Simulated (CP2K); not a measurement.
# A workflow on NBrO (nitrosyl bromide)

We compute a series of 8 runs (PBE/DZVP-MOLOPT-SR-GTH, UPBE/DZVP-MOLOPT-SR-GTH) of BrNO. The setting varied is the cutoff. 

The calculation is run with CP2K 2026.2.

8 further runs of the same task are left out: 8 set aside as unsound or not needed.

## Step 1: Starting point

NBrO has 3 atoms, charge 0, and is taken as a singlet. SMILES: `O=NBr`. Geometry: relaxed at GFN2-xTB.

Bond lengths: O1–N2 1.157 Å, N2–Br3 1.983 Å. Angles: O1–N2–Br3 116.9°.

## Step 2: Energy and forces at PBE/DZVP-MOLOPT-SR-GTH (core potential) (run 1)

mol.inp reads:

```
&GLOBAL
    PROJECT mol
    RUN_TYPE ENERGY_FORCE
    PRINT_LEVEL MEDIUM
&END

&FORCE_EVAL
    METHOD QS
    &DFT
        BASIS_SET_FILE_NAME BASIS_MOLOPT
        POTENTIAL_FILE_NAME GTH_POTENTIALS
        &QS
            METHOD GPW
            EPS_DEFAULT 1.0E-10
        &END
        &MGRID
            CUTOFF 350
            REL_CUTOFF 50
            NGRIDS 4
        &END
        &POISSON
            PERIODIC NONE
            POISSON_SOLVER MULTIPOLE
        &END
        ! self-consistent field
        &SCF
            SCF_GUESS ATOMIC
            EPS_SCF 1.0E-06
            MAX_SCF 80
            ADDED_MOS 3
            &DIAGONALIZATION
                ALGORITHM STANDARD
            &END
            &MIXING
                METHOD BROYDEN_MIXING
                ALPHA 0.2
                NBUFFER 4
            &END
        &END
        &XC
            &XC_FUNCTIONAL PBE
            &END
        &END
        ! extra output
        &PRINT
            &MOMENTS
                PERIODIC F
                REFERENCE COM
                MAX_MOMENT 1
            &END
            &MO ON
                ENERGIES T
                OCCUPATION_NUMBERS T
                NDIGITS 6
                &EACH
                    QS_SCF 0
                &END
                ADD_LAST NUMERIC
            &END
            &HIRSHFELD OFF
            &END
        &END
    &END
    ! atoms, cell and kinds
    &SUBSYS
        ! box in angstrom
        &CELL
            ABC 8.8 8.9 7.8
            PERIODIC NONE
        &END
        &COORD
            UNIT bohr
            O      1.7777032    -1.2066468     0.8481658
            N     -0.1412759    -1.0999529    -0.1955867
            Br    -1.6364272     2.3065997    -0.6525791
        &END
        &TOPOLOGY
            &CENTER_COORDINATES
            &END
        &END
        &KIND O
            BASIS_SET DZVP-MOLOPT-SR-GTH-q6
            POTENTIAL GTH-PBE-q6
        &END
        &KIND N
            BASIS_SET DZVP-MOLOPT-SR-GTH-q5
            POTENTIAL GTH-PBE-q5
        &END
        &KIND Br
            BASIS_SET DZVP-MOLOPT-SR-GTH-q7
            POTENTIAL GTH-PBE-q7
        &END
    &END
    ! extra output
    &PRINT
        &FORCES ON
        &END
    &END
&END
```

The run is started by

```console
OMP_NUM_THREADS=2 cp2k.psmp mol.inp > mol.out
```

The program printed:

```text
CP2K| version string:                                       CP2K version 2026.2
[...]
 GLOBAL| Method name                                                        CP2K
[...]
 GLOBAL| Run type                                                   ENERGY_FORCE
[...]
 DFT| Spin restricted Kohn-Sham (RKS) calculation                            RKS
 DFT| Multiplicity                                                             1
[...]
 DFT| Charge                                                                   0
[...]
 FUNCTIONAL| PBE:
 QS| Method:                                                                 GPW
[...]
 QS| Density cutoff [a.u.]:                                                175.0
[...]
 QS| Relative density cutoff [a.u.]:                                        25.0
[...]
                             - Atoms:                                          3
[...]
                             - Spherical basis functions:                     39
[...]
 Number of electrons:                                                         18
[...]
     1 NoMix/Diag. 0.20E+00    0.3     0.71533872       -39.3442711203 -3.93E+01
[...]
    22 Broy./Diag. 0.20E+00    0.3     0.00000065       -39.3062338476  5.76E-06
  *** SCF run converged in    22 steps ***
[...]
  Overlap energy of the core charge distribution:               0.00000007311397
  Self energy of the core charge distribution:                -94.02211551258434
  Core Hamiltonian energy:                                     24.99581964612766
  Hartree energy:                                              38.19569476431073
  Exchange-correlation energy:                                 -8.47563281857781
  Total energy:                                               -39.30623384760976
[...]
                     Mulliken Population Analysis
 #  Atom  Element  Kind  Atomic population                           Net charge
       1     O        1          5.852453                              0.147547
       2     N        2          5.067579                             -0.067579
       3     Br       3          7.079968                             -0.079968
 # Total charge                             18.000000                 -0.000000
[...]
  Dipole moment [Debye]
    X=  0.5197264E+00 Y= -0.5304189E+00 Z=  0.2303843E+00  Total=      0.7775196
  Decoupling Energy:                                               0.0000124306
 ENERGY| Total FORCE_EVAL ( QS ) energy [hartree]            -39.306231994603941
 FORCES| Atomic forces [hartree/bohr]
 FORCES|   Atom     x               y               z               |f|
 FORCES|      1  2.24710125E-02  3.36047120E-03  1.36597405E-02   2.65108974E-02
 FORCES|      2 -9.31666142E-03 -3.25918890E-02 -9.90538368E-03   3.53149831E-02
 FORCES|      3 -1.29817593E-02  3.17862032E-02 -3.73722116E-03   3.45377418E-02
 FORCES| Sum     1.72591769E-04  2.55478545E-03  1.71356657E-05
 FORCES| Total atomic force                                       2.56066597E-03
[...]
```

Run time: 8.4 s. Hardware: 2 threads of Intel Xeon 6975P-C (Granite Rapids), shared host; peak memory 0.73 GiB.

## Step 3: The doublet cation: energy and gradient at UPBE/DZVP-MOLOPT-SR-GTH (core potential) (run 2)

job.inp reads:

```
&global
  project_name job
  run_type ENERGY_FORCE
  print_level MEDIUM
&end
&force_eval
  method QUICKSTEP
  &dft
    basis_set_file_name BASIS_MOLOPT
    potential_file_name GTH_POTENTIALS
    charge 1
    multiplicity 2
    spin_polarized T
    &qs
      method GPW
      eps_default 1.0E-10
    &end
    &mgrid
      cutoff 350
      rel_cutoff 50
      ngrids 4
    &end
    &poisson
      periodic NONE
      poisson_solver MULTIPOLE
    &end
    &scf
      scf_guess ATOMIC
      eps_scf 1.0E-06
      max_scf 30
      &ot
        minimizer DIIS
        preconditioner FULL_ALL
      &end
      &outer_scf
        eps_scf 1.0E-06
        max_scf 8
      &end
    &end
    &xc
      &xc_functional PBE
      &end
    &end
    &print
      &moments
        periodic F
        reference COM
        max_moment 1
      &end
      &mo_cubes
        nlumo 5
        nhomo -1
        write_cube F
      &end
      &hirshfeld OFF
      &end
    &end
  &end
  &subsys
    &cell
      abc 8.8 8.9 7.8
      periodic NONE
    &end
    &coord
      UNIT bohr
      O      1.7777032    -1.2066468     0.8481658
      N     -0.1412759    -1.0999529    -0.1955867
      Br    -1.6364272     2.3065997    -0.6525791
    &end
    &topology
      &center_coordinates
      &end
    &end
    &kind O
      basis_set DZVP-MOLOPT-SR-GTH-q6
      potential GTH-PBE-q6
    &end
    &kind N
      basis_set DZVP-MOLOPT-SR-GTH-q5
      potential GTH-PBE-q5
    &end
    &kind Br
      basis_set DZVP-MOLOPT-SR-GTH-q7
      potential GTH-PBE-q7
    &end
  &end
  &print
    &forces ON
    &end
  &end
&end
```

The run is started by

```console
OMP_NUM_THREADS=2 cp2k.psmp -i job.inp > job.out 2>&1
```

The program printed, cut to the lines that bear on the results:

```text
CP2K| version string:                                       CP2K version 2026.2
[...]
 GLOBAL| Method name                                                        CP2K
[...]
 GLOBAL| Run type                                                   ENERGY_FORCE
[...]
 DFT| Spin unrestricted (spin-polarized) Kohn-Sham calculation               UKS
 DFT| Multiplicity                                                             2
[...]
 DFT| Charge                                                                   1
[...]
 FUNCTIONAL| PBE:
 QS| Method:                                                                 GPW
[...]
 QS| Density cutoff [a.u.]:                                                175.0
[...]
 QS| Relative density cutoff [a.u.]:                                        25.0
[...]
                             - Atoms:                                          3
[...]
                             - Spherical basis functions:                     39
[...]
 Number of electrons:                                                          9
[...]
     1 OT DIIS     0.15E+00    0.4     0.14438022       -37.7710411414 -3.78E+01
[...]
     8 OT DIIS     0.15E+00    0.4     0.00000097       -38.9198845005 -1.60E-09
  *** SCF run converged in     8 steps ***
[...]
  Overlap energy of the core charge distribution:               0.00000007311397
  Self energy of the core charge distribution:                -94.02211551258434
  Core Hamiltonian energy:                                     24.48369397488812
  Hartree energy:                                              38.72876995361212
  Exchange-correlation energy:                                 -8.11023298951951
  Total energy:                                               -38.91988450048962
[...]
                     Mulliken Population Analysis
 #  Atom  Element  Kind  Atomic population (alpha,beta) Net charge  Spin moment
       1     O        1         2.938902     2.712018     0.349080     0.226884
       2     N        2         2.530612     2.335805     0.133583     0.194806
       3     Br       3         3.530486     2.952177     0.517337     0.578310
 # Total charge and spin        9.000000     8.000000     1.000000     1.000000
[...]
  Dipole moment [Debye]
    X=  0.1235071E+01 Y= -0.1468285E+01 Z=  0.5224061E+00  Total=      1.9885097
[...]
 HOMO - LUMO gap [eV] :    0.591486
[...]
 ENERGY| Total FORCE_EVAL ( QS ) energy [hartree]            -38.919884500608866
[...]
```

Wall time 20 s (2 threads of Intel Xeon 6975P-C (Granite Rapids), shared host); peak memory 0.66 GiB.

Runs 3 to 7 aren't shown in full; the table further down has their settings and results.

## Step 4: The doublet cation: energy and gradient at UPBE/DZVP-MOLOPT-SR-GTH (core potential) (run 8)

molecule.inp reads:

```
&GLOBAL
    PROJECT_NAME molecule
    RUN_TYPE ENERGY_FORCE
    PRINT_LEVEL MEDIUM
&END GLOBAL

&FORCE_EVAL
    METHOD Quickstep
    &DFT
        BASIS_SET_FILE_NAME BASIS_MOLOPT
        POTENTIAL_FILE_NAME GTH_POTENTIALS
        CHARGE 1
        MULTIPLICITY 2
        LSD T
        &QS
            METHOD GPW
            EPS_DEFAULT 1.0E-10
        &END QS
        &MGRID
            CUTOFF 800
            REL_CUTOFF 50
            NGRIDS 4
        &END MGRID
        # cluster boundary conditions
        &POISSON
            PERIODIC NONE
            POISSON_SOLVER MULTIPOLE
        &END POISSON
        # SCF settings
        &SCF
            SCF_GUESS ATOMIC
            EPS_SCF 1.0E-06
            MAX_SCF 30
            &OT
                MINIMIZER DIIS
                PRECONDITIONER FULL_ALL
            &END OT
            &OUTER_SCF
                EPS_SCF 1.0E-06
                MAX_SCF 8
            &END OUTER_SCF
        &END SCF
        # exchange and correlation
        &XC
            &XC_FUNCTIONAL PBE
            &END XC_FUNCTIONAL
        &END XC
        &PRINT
            &MOMENTS
                PERIODIC F
                REFERENCE COM
                MAX_MOMENT 1
            &END MOMENTS
            &MO_CUBES
                NLUMO 5
                NHOMO -1
                WRITE_CUBE F
            &END MO_CUBES
            &HIRSHFELD OFF
            &END HIRSHFELD
        &END PRINT
    &END DFT
    # atoms, cell and kinds
    &SUBSYS
        # vacuum box
        &CELL
            ABC 8.8 8.9 7.8
            PERIODIC NONE
        &END CELL
        &COORD
            UNIT bohr
            O      1.7777032    -1.2066468     0.8481658
            N     -0.1412759    -1.0999529    -0.1955867
            Br    -1.6364272     2.3065997    -0.6525791
        &END COORD
        &TOPOLOGY
            &CENTER_COORDINATES
            &END CENTER_COORDINATES
        &END TOPOLOGY
        &KIND O
            BASIS_SET DZVP-MOLOPT-SR-GTH-q6
            POTENTIAL GTH-PBE-q6
        &END KIND
        &KIND N
            BASIS_SET DZVP-MOLOPT-SR-GTH-q5
            POTENTIAL GTH-PBE-q5
        &END KIND
        &KIND Br
            BASIS_SET DZVP-MOLOPT-SR-GTH-q7
            POTENTIAL GTH-PBE-q7
        &END KIND
    &END SUBSYS
    &PRINT
        &FORCES ON
        &END FORCES
    &END PRINT
&END FORCE_EVAL
```

The run is started by

```console
OMP_NUM_THREADS=2 cp2k.psmp -i molecule.inp -o molecule.out
```

The program printed, cut to the lines that bear on the results:

```text
CP2K| version string:                                       CP2K version 2026.2
[...]
 GLOBAL| Method name                                                        CP2K
[...]
 GLOBAL| Run type                                                   ENERGY_FORCE
[...]
 DFT| Spin unrestricted (spin-polarized) Kohn-Sham calculation               UKS
 DFT| Multiplicity                                                             2
[...]
 DFT| Charge                                                                   1
[...]
 FUNCTIONAL| PBE:
 QS| Method:                                                                 GPW
[...]
 QS| Density cutoff [a.u.]:                                                400.0
[...]
 QS| Relative density cutoff [a.u.]:                                        25.0
[...]
                             - Atoms:                                          3
[...]
                             - Spherical basis functions:                     39
[...]
 Number of electrons:                                                          9
[...]
     1 OT DIIS     0.15E+00    2.1     0.14440046       -37.7710136982 -3.78E+01
[...]
     9 OT DIIS     0.15E+00    2.3     0.00000066       -38.9199319310 -1.34E-10
  *** SCF run converged in     9 steps ***
[...]
  Overlap energy of the core charge distribution:               0.00000007311397
  Self energy of the core charge distribution:                -94.02211551258434
  Core Hamiltonian energy:                                     24.48373709782463
  Hartree energy:                                              38.72874182994619
  Exchange-correlation energy:                                 -8.11029541932593
  Total energy:                                               -38.91993193102546
[...]
                     Mulliken Population Analysis
 #  Atom  Element  Kind  Atomic population (alpha,beta) Net charge  Spin moment
       1     O        1         2.938918     2.711952     0.349131     0.226966
       2     N        2         2.530620     2.335824     0.133556     0.194796
       3     Br       3         3.530462     2.952224     0.517314     0.578238
 # Total charge and spin        9.000000     8.000000     1.000000     1.000000
[...]
  Dipole moment [Debye]
    X=  0.1234956E+01 Y= -0.1468390E+01 Z=  0.5226889E+00  Total=      1.9885894
[...]
 HOMO - LUMO gap [eV] :    0.591532
[...]
 ENERGY| Total FORCE_EVAL ( QS ) energy [hartree]            -38.919931931106973
[...]
```

It took 97 s on 2 threads of Intel Xeon 6975P-C (Granite Rapids), shared host; peak memory 1.7 GiB.

## Step 5: The series

```
run                                     level  cutoff  iteration cap  partner  energy (Eh)  HOMO energy (eV)  LUMO energy (eV)  largest force (eV/Å)  wall time
  1   PBE/DZVP-MOLOPT-SR-GTH (core potential)     350             80     base   -39.306232             -6.73             -4.55                 1.816      8.4 s
  2  UPBE/DZVP-MOLOPT-SR-GTH (core potential)     350             30   cation   -38.919885            -14.87            -14.28                 2.730       20 s
  3   PBE/DZVP-MOLOPT-SR-GTH (core potential)     450             80     base   -39.306239             -6.73             -4.55                 1.820       16 s
  4  UPBE/DZVP-MOLOPT-SR-GTH (core potential)     450             30   cation   -38.919913            -14.87            -14.28                 2.700       40 s
  5   PBE/DZVP-MOLOPT-SR-GTH (core potential)     600             80     base   -39.306253             -6.73             -4.55                 1.806       24 s
  6  UPBE/DZVP-MOLOPT-SR-GTH (core potential)     600             30   cation   -38.919918            -14.87            -14.28                 2.711       63 s
  7   PBE/DZVP-MOLOPT-SR-GTH (core potential)     800             80     base   -39.306271             -6.73             -4.55                 1.806       40 s
  8  UPBE/DZVP-MOLOPT-SR-GTH (core potential)     800             30   cation   -38.919932            -14.87            -14.28                 2.710       97 s
```

Convergence of the HOMO–LUMO gap of singlet NBrO with the cutoff, against the last point:

```
cutoff  from the last (eV)  wall time
350 Ry             -0.0003      8.4 s
450 Ry             -0.0014       16 s
600 Ry             -0.0006       24 s
800 Ry             +0.0000       40 s
```

Convergence of the largest force on an atom of singlet NBrO with the cutoff, against the last point:

```
cutoff  from the last (eV/Å)  wall time
350 Ry              +0.00979      8.4 s
450 Ry              +0.01374       16 s
600 Ry              -0.00048       24 s
800 Ry              +0.00000       40 s
```

## Step 6: Outcome

| quantity | value |
| --- | --- |
| doublet cation, run 8: total energy | -38.91993 Eh |
| doublet cation, run 8: HOMO energy (highest over α and β) | -14.87 eV |
| doublet cation, run 8: LUMO energy (lowest over α and β) | -14.28 eV |
| doublet cation, run 8: ⟨S²⟩ | 0.758 |
| doublet cation, run 8: largest force on an atom | 2.710 eV/Å |
| vertical ionisation energy (to the doublet cation) (run 1, cutoff 350) | 10.513 eV |
| vertical ionisation energy (to the doublet cation) (run 3, cutoff 450) | 10.512 eV |
| vertical ionisation energy (to the doublet cation) (run 5, cutoff 600) | 10.513 eV |
| vertical ionisation energy (to the doublet cation) (run 7, cutoff 800) | 10.513 eV |

**Reading.** For the HOMO–LUMO gap of singlet NBrO to stay within 0.001 eV of the last point, 600 Ry is the first point of the series from which all later ones do (24 s against 40 s). For the largest force on an atom of singlet NBrO to stay within 0.01 eV/Å of the last point, 600 Ry is the first point of the series from which all later ones do (24 s against 40 s). For the largest force on an atom of singlet NBrO to stay within 0.001 eV/Å of the last point, 600 Ry is the first point of the series from which all later ones do (24 s against 40 s). All runs together took 5.1 min, the longest 97 s.
